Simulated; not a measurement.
**Al3InN4: a trial structure relaxed**

The task: take a trial cell of Al3InN4 to zero force and stress.

Method: DFT PBE, scalar-relativistic, plane waves, PAW.

## 1. The starting structure

Symmetry: Cmmm, No. 65, orthorhombic system. The conventional cell has a = 6.847 Å, b = 9.684 Å, c = 3.424 Å, α = 90.00°, β = 90.00°, γ = 90.00°. Al (site symmetry 2/m) is surrounded by 6 N at 2.42 Å. Al (site symmetry mmm) has 6 N at 2.42 Å as nearest neighbours. In (site symmetry mmm) has 6 N at 2.42 Å as nearest neighbours. N (site symmetry 2mm) is surrounded by 4 Al at 2.42 Å and 2 In at 2.42 Å. N (site symmetry m2m) has 5 Al at 2.42 Å and 1 In at 2.42 Å as nearest neighbours.

Coordinates:

```
Al In N
1.0
     3.42367   -4.84180    0.00000
     3.42367    4.84180    0.00000
     0.00000    0.00000    3.42367
Al In N
3 1 4
Direct
  0.00000 0.50000 0.00000
  0.00000 0.00000 0.50000
  0.50000 0.00000 0.00000
  0.50000 0.50000 0.50000
  0.25000 0.25000 0.00000
  0.25000 0.75000 0.50000
  0.75000 0.25000 0.50000
  0.75000 0.75000 0.00000
```

The start is an ordering of an alloy on its end members' structure types: elements ordered on the sites of the InN type, Al/In on In (Cmmm, No. 65).

## 2. The guess as it stands, on a coarse mesh

Input file input.yaml:

```yaml
crystal:
  lattice:
    - [3.42366923, -4.84179946, 0.0]
    - [3.42366923, 4.84179946, 0.0]
    - [0.0, 0.0, 3.42366923]
  atoms:
    - { symbol: Al, position: [0.0, 0.5, 0.0] }
    - { symbol: Al, position: [0.0, 0.0, 0.5] }
    - { symbol: Al, position: [0.5, 0.0, 0.0] }
    - { symbol: In, position: [0.5, 0.5, 0.5] }
    - { symbol: "N", position: [0.25, 0.25, 0.0] }
    - { symbol: "N", position: [0.25, 0.75, 0.5] }
    - { symbol: "N", position: [0.75, 0.25, 0.5] }
    - { symbol: "N", position: [0.75, 0.75, 0.0] }
basis:
  ecutwfc: 420
kpoints:
  mp_grid: { grid: [4, 4, 6] }
hamiltonian:
  xc: pbe
scf:
  occupations: { method: gaussian, width: 0.1 }
  lower_state_search: "off"
output:
  forces: true
  stress: true
  eigenvalues: true
```

Started as:

```console
$ dft run input.yaml --threads 1 --pin off --max-ram 2560MiB --backend cpu --events-out ev --progress --plain --runs-dir out
```

Output, shortened:

```text
Warning: RAYON_NUM_THREADS=1 ignored (pool sized by the plan → 1); use --threads N
[...]
Pseudopotentials: kind: paw
Pseudopotential: Al, paw, valence charge 3, recommended cutoff 420 eV (normal), Al.paw
Pseudopotential: In, paw, valence charge 13, recommended cutoff 420 eV (normal), In.paw
Pseudopotential: N, paw, valence charge 5, recommended cutoff 420 eV (normal), N.paw
Functional definition: PBE
[...]
Crystal: 8 atoms, lattice volume = 113.506 Å³
Basis set: ecut = 420 eV, 2229 PW (Γ), exchange–correlation on 80×80×48 points (8 copies of the dense FFT grid, shifted against one another)
Bands: 29, of which v1, the nominal top of the filled ones, is band 21 counted from 1 (20 counted from 0)
Symmetry: 8 space group operations
Space group: Cmmm (ITA 65), of the structure as read, at distance tolerance 4.8e-5 Å
k-points: 28 of 96
[...]
SCF iter   1: F=—  HF=-8745.420676 eV  |F-HF|=—  |Δ(HF+E_count)|=         —  Δρ=1.67e-3  dr2=2.30e-3  ethr=1.77e-3  ⟨swp⟩=7.2  Hψ=3800  notcnv=0
[...]
SCF iter   6: F=-8745.420994 eV  HF=-8745.420994 eV  |F-HF|=3.87e-9  |Δ(HF+E_count)|=   1.69e-8  Δρ=2.32e-6  dr2=6.91e-9  ethr=2.38e-10  ⟨swp⟩=8.9  Hψ=3106  notcnv=0
[...]
SCF converged after 6 iterations
Free energy (F): -8745.420994 eV
[...]
E sigma→0 (E₀):  -8745.419461 eV
Entropy (-TS):   -0.003066 eV (-0.383 meV/atom)
Fermi energy:    6.558964 eV
[...]
--- Forces (eV/Å), atoms counted from 1 ---
  atom   1  Al     0.00000000     0.00000000     0.00000000
  atom   2  Al     0.00000000     0.00000000     0.00000000
  atom   3  Al     0.00000000     0.00000000     0.00000000
  atom   4  In     0.00000000     0.00000000     0.00000000
  atom   5  N     -1.18012053     0.00000000     0.00000000
  atom   6  N      0.00000000     0.84456051     0.00000000
  atom   7  N      0.00000000    -0.84456051     0.00000000
  atom   8  N      1.18012053     0.00000000     0.00000000
[...]
--- Stress (GPa, compression-positive) ---
      -35.503140       0.000000       0.000000
        0.000000     -35.540186       0.000000
        0.000000       0.000000     -35.360232
  P = ⅓ Tr σ = -35.4679 GPa (-354.679 kbar)
--- Band table (eV; the first three rows and the last of 28) ---
  k-point 0: bands = ["-7.4075", "-7.3633", "-6.9152", "-6.8343", "-6.8201", "-6.7661", "-5.8813", "-5.8587", "-4.8798", "0.6856", "0.9169", "2.0033", "4.7421", "4.7430", "6.0133", "6.0476", "6.1927", "6.3530", "6.3548", "6.3551", "6.3703", "6.4073", "6.9252", "9.6927", "9.7635", [...]
[...]
```

It took 9.4 s on 1 thread of Arm Neoverse N1, shared host; peak memory 0.38 GiB.

The probe gives pressure -35.5 GPa, largest force 1.18 eV/Å, gap on this mesh none (metal). A guess like this is first relaxed loosely on the coarse mesh.

## 3. Spin check on a coarse mesh

Edit input.yaml of step 2 so:

```diff
@@ -10,6 +10,6 @@
     - { symbol: In, position: [0.5, 0.5, 0.5] }
-    - { symbol: "N", position: [0.25, 0.25, 0.0] }
-    - { symbol: "N", position: [0.25, 0.75, 0.5] }
-    - { symbol: "N", position: [0.75, 0.25, 0.5] }
-    - { symbol: "N", position: [0.75, 0.75, 0.0] }
+    - { symbol: "N", position: [0.25, 0.25, 0.0], spin: 1.0 }
+    - { symbol: "N", position: [0.25, 0.75, 0.5], spin: 1.0 }
+    - { symbol: "N", position: [0.75, 0.25, 0.5], spin: 1.0 }
+    - { symbol: "N", position: [0.75, 0.75, 0.0], spin: 1.0 }
 basis:
@@ -27 +27,4 @@
   eigenvalues: true
+  populations: true
+magnetization:
+  spin_polarized: true
```

Started as:

```console
$ dft run input.yaml --threads 1 --pin off --max-ram 2560MiB --backend cpu --events-out ev --progress --plain --runs-dir out
```

Output, shortened:

```text
[...]
SCF converged after 15 iterations
Magnetization: -0.0000 μB (21.0000 up, 21.0000 down)
Absolute magnetization: 0.0000 μB (∫|ρ↑−ρ↓|, with the PAW one-centre terms)
Spin contamination: 0.0000 ħ² per cell (⟨S²⟩ above its minimum at these occupations)
[...]
Free energy (F): -8745.420994 eV
[...]
E sigma→0 (E₀):  -8745.419461 eV
Entropy (-TS):   -0.003066 eV (-0.383 meV/atom)
Fermi energy:    6.558992 eV
[...]
--- Forces (eV/Å), atoms counted from 1 ---
  atom   1  Al     0.00000000     0.00000000     0.00000000
  atom   2  Al     0.00000000     0.00000000     0.00000000
  atom   3  Al     0.00000000    -0.00000000     0.00000000
  atom   4  In     0.00000000     0.00000000     0.00000000
  atom   5  N     -1.18012850     0.00000000     0.00000000
  atom   6  N      0.00000000     0.84456620     0.00000000
  atom   7  N      0.00000000    -0.84456620     0.00000000
  atom   8  N      1.18012850     0.00000000     0.00000000
[...]
--- Stress (GPa, compression-positive) ---
      -35.503038       0.000000       0.000000
        0.000000     -35.540084       0.000000
        0.000000       0.000000     -35.360123
  P = ⅓ Tr σ = -35.4677 GPa (-354.677 kbar)
--- Band table (eV; the first three rows and the last of 56) ---
[...]
--- Löwdin populations: 8 sites ---
  site symbol       q [e]    m [muB]
     0     Al      2.1111     0.0000
     1     Al      2.1289     0.0000
     2     Al      2.1111     0.0000
     3     In     12.1344    -0.0000
     4      N      5.8238     0.0000
     5      N      5.8226    -0.0000
     6      N      5.8226    -0.0000
     7      N      5.8238     0.0000
  spilling = 0.005279 (of n_electrons = 42.000000)
```

Run time: 39 s. Hardware: 1 thread of Arm Neoverse N1, shared host; peak memory 0.44 GiB.

By site:

```
atom  Löwdin electrons
 Al1              2.11
 Al2              2.13
 Al3              2.11
 In4             12.13
  N5              5.82
  N6              5.82
  N7              5.82
  N8              5.82
```

The Löwdin counts miss 0.22 of the 42 electrons, which the atomic orbitals do not span, so they are no charges.

The same cell is solved with trial moments on N. The largest site moment that stays is 0.00 μB and the cell's total 0.00 μB. The workflow keeps spin only above 0.25 μB on a site, so the next run goes without spin.

(Part 1 of 2 ends here.)
